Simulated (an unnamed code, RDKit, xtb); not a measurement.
# C4H8F2O2: which of the isomers drawn lies lowest?, part 2 of 2

Which of a sample of isomers of C4H8F2O2 is the most stable in the gas at 298.15 K, and what are its properties? The sample is small against all isomers, and the most stable one of this formula need not be in it.

xtb, the unnamed code and PySCF; isolated molecules. The steps go on from the part before.

## (9) Energies at the top level

Each finalist gets a single point at CCSD(T)/def2-SVP + MP2/def2-TZVPP - MP2/def2-SVP.

c797a, CCSD(T)/def2-SVP:

The input, input.yaml:

```yaml
crystal:
  periodic: [false, false, false]
  atoms:
    - symbol: C
      position_ang: [-1.270040, -0.425789, 0.270536]
    - symbol: C
      position_ang: [1.037089, -0.767520, -0.070535]
    - symbol: C
      position_ang: [2.169177, -0.372641, -1.014235]
    - symbol: C
      position_ang: [3.516096, -0.821011, -0.498346]
    - symbol: F
      position_ang: [1.287570, -0.381760, 1.203663]
    - symbol: F
      position_ang: [0.922261, -2.120121, -0.021115]
    - symbol: O
      position_ang: [-0.111688, -0.205650, -0.515379]
    - symbol: O
      position_ang: [2.184129, 1.013540, -1.180240]
    - symbol: H
      position_ang: [-2.099417, 0.062801, -0.253938]
    - symbol: H
      position_ang: [-1.155912, 0.014829, 1.272075]
    - symbol: H
      position_ang: [-1.479700, -1.502040, 0.364096]
    - symbol: H
      position_ang: [1.938944, -0.896803, -1.964612]
    - symbol: H
      position_ang: [4.294378, -0.540524, -1.220580]
    - symbol: H
      position_ang: [3.730471, -0.325977, 0.458875]
    - symbol: H
      position_ang: [3.537328, -1.909675, -0.354387]
    - symbol: H
      position_ang: [1.278999, 1.281930, -1.381255]
basis:
  gaussian:
    orbitals: def2-SVP
correlation:
  method: ccsd_t
  frozen_orbitals: {H: 0, O: 1, C: 1, F: 1}
```

The run is started by

```console
$ dft run input.yaml --threads 4 --pin off --max-ram 7830MiB --events-out events.jsonl --progress --plain --runs-dir runs
```

Output (excerpt; [...] marks lines left out):

```text
Warning: RAYON_NUM_THREADS=4 ignored (pool sized by the plan → 4); use --threads N
Functional definition: HF
  name "HF"
[...]
1514 factors; integrals over basis functions are off by at most 1.3e-3 eV
[...]
mean field -13724.06148551 eV, -504.3499570895 hartree, gradient 1.4e-6 eV, S^2 0.000000; 0 other end points of the search recorded, 0 dependent functions left out
8 core orbitals not correlated: weight in the atoms' cores, before any rotation towards them, 1.000 or more for the frozen orbitals, at most 0.000 for the correlated occupied ones
reference -13724.06148551 eV, -504.3499570895 hartree; 25, 25 occupied and 119, 119 virtual orbitals, 1514 factors
second order -35.11969404 eV of doubles, -0.00000000 eV of singles
cycle   1  -35.74729609 eV  change   -6.3e-1 eV  update   1.2e-1
[...]
cycle   9  -36.71928041 eV  change   -7.7e-6 eV  update   1.2e-5
perturbative correction -0.90555554 eV, -0.0332785523 hartree
Total energy: -13761.68632146 eV, -505.7326443076 hartree
```

Wall time 62 s (4 threads of Arm Neoverse V1, shared host); peak memory 1.7 GiB.

## (10) c797a at MP2/def2-TZVPP

The input, input.yaml:

```yaml
crystal:
  periodic: [false, false, false]
  atoms:
    - {symbol: C, position_ang: [-1.270040, -0.425789, 0.270536]}
    - {symbol: C, position_ang: [1.037089, -0.767520, -0.070535]}
    - {symbol: C, position_ang: [2.169177, -0.372641, -1.014235]}
    - {symbol: C, position_ang: [3.516096, -0.821011, -0.498346]}
    - {symbol: F, position_ang: [1.287570, -0.381760, 1.203663]}
    - {symbol: F, position_ang: [0.922261, -2.120121, -0.021115]}
    - {symbol: O, position_ang: [-0.111688, -0.205650, -0.515379]}
    - {symbol: O, position_ang: [2.184129, 1.013540, -1.180240]}
    - {symbol: H, position_ang: [-2.099417, 0.062801, -0.253938]}
    - {symbol: H, position_ang: [-1.155912, 0.014829, 1.272075]}
    - {symbol: H, position_ang: [-1.479700, -1.502040, 0.364096]}
    - {symbol: H, position_ang: [1.938944, -0.896803, -1.964612]}
    - {symbol: H, position_ang: [4.294378, -0.540524, -1.220580]}
    - {symbol: H, position_ang: [3.730471, -0.325977, 0.458875]}
    - {symbol: H, position_ang: [3.537328, -1.909675, -0.354387]}
    - {symbol: H, position_ang: [1.278999, 1.281930, -1.381255]}
basis:
  gaussian: {orbitals: def2-TZVPP}
correlation: {method: mp2, frozen_orbitals: {H: 0, O: 1, C: 1, F: 1}}
```

The run is started by

```console
$ dft run input.yaml --threads 4 --pin off --max-ram 7830MiB --events-out events.jsonl --progress --plain --runs-dir runs
```

Output:

```text
Warning: RAYON_NUM_THREADS=4 ignored (pool sized by the plan → 4); use --threads N
[... 2 set-up lines as earlier in the session ...]
  exchange = exact_x
  correlation = 0
2223 factors; integrals over basis functions are off by at most 1.1e-3 eV
mean field evaluation 1: about -13734.3590 eV, gradient 5.3e1 eV
mean field evaluation 2: about -13734.7691 eV, gradient 5.3e1 eV
mean field evaluation 4: about -13740.4031 eV, gradient 5.3e0 eV
mean field evaluation 8: about -13740.4903 eV, gradient 3.3e-1 eV
mean field -13740.49063323 eV, -504.9537171320 hartree, gradient 1.8e-6 eV, S^2 0.000000; 0 other end points of the search recorded, 0 dependent functions left out
8 core orbitals not correlated: weight in the atoms' cores, before any rotation towards them, 1.000 or more for the frozen orbitals, at most 0.000 for the correlated occupied ones
reference -13740.49063323 eV, -504.9537171320 hartree; 25, 25 occupied and 327, 327 virtual orbitals, 2223 factors
second order -44.88833486 eV of doubles, -0.00000000 eV of singles
Total energy: -13785.37896809 eV, -506.6033330117 hartree
```

Wall time 11 s (4 threads of Arm Neoverse V1, shared host); peak memory 1.4 GiB.

## (11) c918b at CCSD(T)/def2-SVP

The input, input.yaml:

```yaml
crystal:
  periodic: [false, false, false]
  atoms:
    - {symbol: C, position_ang: [0.057409, 1.023986, -0.014844]}
    - {symbol: C, position_ang: [0.586358, -0.084561, -0.901746]}
    - {symbol: C, position_ang: [2.054591, -0.398600, -0.656940]}
    - {symbol: C, position_ang: [-0.643624, 0.102378, -2.929085]}
    - {symbol: F, position_ang: [-1.511551, 1.109925, -2.675480]}
    - {symbol: F, position_ang: [-0.393760, 0.116004, -4.239019]}
    - {symbol: O, position_ang: [2.870103, 0.703744, -0.914665]}
    - {symbol: O, position_ang: [0.526149, 0.284497, -2.284877]}
    - {symbol: H, position_ang: [-0.975680, 1.288108, -0.275472]}
    - {symbol: H, position_ang: [0.084954, 0.708064, 1.038632]}
    - {symbol: H, position_ang: [0.691579, 1.914606, -0.124874]}
    - {symbol: H, position_ang: [-0.003766, -1.010911, -0.757947]}
    - {symbol: H, position_ang: [2.331947, -1.274944, -1.275782]}
    - {symbol: H, position_ang: [2.194724, -0.680147, 0.398496]}
    - {symbol: H, position_ang: [2.681443, 0.979988, -1.820444]}
    - {symbol: H, position_ang: [-1.143493, -0.847012, -2.652431]}
basis:
  gaussian: {orbitals: def2-SVP}
correlation: {method: ccsd_t, frozen_orbitals: {H: 0, O: 1, C: 1, F: 1}}
```

The run is started by

```console
$ dft run input.yaml --threads 4 --pin off --max-ram 7830MiB --events-out events.jsonl --progress --plain --runs-dir runs
```

Output (excerpt; [...] marks lines left out):

```text
Warning: RAYON_NUM_THREADS=4 ignored (pool sized by the plan → 4); use --threads N
[... 2 set-up lines as earlier in the session ...]
[...]
1517 factors; integrals over basis functions are off by at most 1.3e-3 eV
[...]
mean field -13723.82043516 eV, -504.3410986526 hartree, gradient 1.6e-6 eV, S^2 0.000000; 0 other end points of the search recorded, 0 dependent functions left out
8 core orbitals not correlated: weight in the atoms' cores, before any rotation towards them, 1.000 or more for the frozen orbitals, at most 0.000 for the correlated occupied ones
reference -13723.82043516 eV, -504.3410986526 hartree; 25, 25 occupied and 119, 119 virtual orbitals, 1517 factors
second order -35.12501036 eV of doubles, -0.00000000 eV of singles
cycle   1  -35.74995135 eV  change   -6.2e-1 eV  update   1.2e-1
[...]
cycle   9  -36.71622529 eV  change   -2.8e-6 eV  update   1.5e-5
perturbative correction -0.90185912 eV, -0.0331427113 hartree
Total energy: -13761.43851957 eV, -505.7235377560 hartree
```

It took 62 s on 4 threads of Arm Neoverse V1, shared host; peak memory 1.7 GiB.

## (12) Putting it together

Energies in kcal/mol from c797a; G adds the thermal terms to the CCSD(T)/def2-SVP + MP2/def2-TZVPP - MP2/def2-SVP energy. The columns left of the relaxed level are at the tight-binding geometries.

| label | SMILES | spin | GFN2-xTB | HF/STO-3G | r2SCAN-D4/def2-SVP | PBE0-D3(BJ)/def2-SVP | HF/def2-SVP | MP2/def2-SVP | CCSD(T)/def2-SVP + MP2/def2-TZVPP - MP2/def2-SVP | G | share at equilibrium | T1 |
| --- | --- | --- | --- | --- | --- | --- | --- | --- | --- | --- | --- | --- |
| c797a | COC(F)(F)[C@H](C)O | singlet | 0.0 | 0.0 | 0.0 | 0.0 | 0.0 | 0.0 | 0.0 | 0.0 | 100.0 % | 0.010 |
| c918b | C[C@H](CO)OC(F)F | singlet | 5.4 | 5.7 | 6.5 | 5.2 | 5.6 | 5.4 | 4.3 | 4.9 | < 0.1 % | 0.010 |
| c454b | CO[C@H](C)OC(F)F | singlet | 0.0 | -0.7 | 6.1 | 6.2 | 5.0 | 7.2 | 6.4 | 6.5 | < 0.1 % | 0.011 |
| c408a | CO[C@@H](F)O[C@H](C)F | singlet | 3.4 | -0.9 | 9.7 | 9.5 | 7.5 | 11.4 | 9.1 | 8.7 | < 0.1 % | 0.011 |

Lowest found: c797a, `COC(F)(F)[C@H](C)O`, a singlet. Bond lengths: C2–C3 1.526 Å, C3–C4 1.510 Å, C2–F5 1.355 Å, C2–F6 1.358 Å, C1–O7 1.417 Å, C2–O7 1.354 Å, C3–O8 1.396 Å, C1–H9 1.096 Å, C1–H10 1.100 Å, C1–H11 1.100 Å, C3–H12 1.109 Å, C4–H13 1.098 Å, C4–H14 1.099 Å, C4–H15 1.098 Å, O8–H16 0.965 Å. Some angles: C2–C3–C4 111.9°, C2–C3–O8 109.8°, C4–C3–O8 109.0°, C3–C2–F5 111.8°, C3–C2–F6 110.1°, C3–C2–O7 108.6°, F5–C2–F6 105.4°, F5–C2–O7 110.3°, F6–C2–O7 110.7°, C1–O7–C2 116.5°.

```xyz
16

C    -1.2700   -0.4258    0.2705
C     1.0371   -0.7675   -0.0705
C     2.1692   -0.3726   -1.0142
C     3.5161   -0.8210   -0.4983
F     1.2876   -0.3818    1.2037
F     0.9223   -2.1201   -0.0211
O    -0.1117   -0.2056   -0.5154
O     2.1841    1.0135   -1.1802
H    -2.0994    0.0628   -0.2539
H    -1.1559    0.0148    1.2721
H    -1.4797   -1.5020    0.3641
H     1.9389   -0.8968   -1.9646
H     4.2944   -0.5405   -1.2206
H     3.7305   -0.3260    0.4589
H     3.5373   -1.9097   -0.3544
H     1.2790    1.2819   -1.3813
```

## (13) Outcome

This closing draws on all 2 parts.

| quantity | value |
| --- | --- |
| lowest structure found | COC(F)(F)[C@H](C)O, singlet |
| next finalist | C[C@H](CO)OC(F)F, singlet, 4.9 kcal/mol higher in G |
| share at equilibrium, among the finalists | 100.0 % |
| funnel | 47 starts, 47 minima at GFN2-xTB, 18 screening runs, 5 relaxed, 4 ranked |

**Reading.** The search ends on `COC(F)(F)[C@H](C)O`. Among the finalists first place is clear (4.9 kcal/mol); structures outside the list aren't covered. GFN2-xTB, r2SCAN-D4/def2-SVP, PBE0-D3(BJ)/def2-SVP, HF/def2-SVP and MP2/def2-SVP already put its bonding pattern lowest among the structures in one piece; HF/STO-3G favours the singlet CO[C@H](C)OC(F)F (c454a, not a finalist). 31 minima inside the window were never screened. Lowest found is not proven lowest: the search is finite, and each finalist counts with one conformer. Only 14 drawn patterns were tried, so whole families of isomers are missing, and the result ranks this sample alone. The lowest isomer need not be the one that is made and kept in a bottle, which depends on barriers.
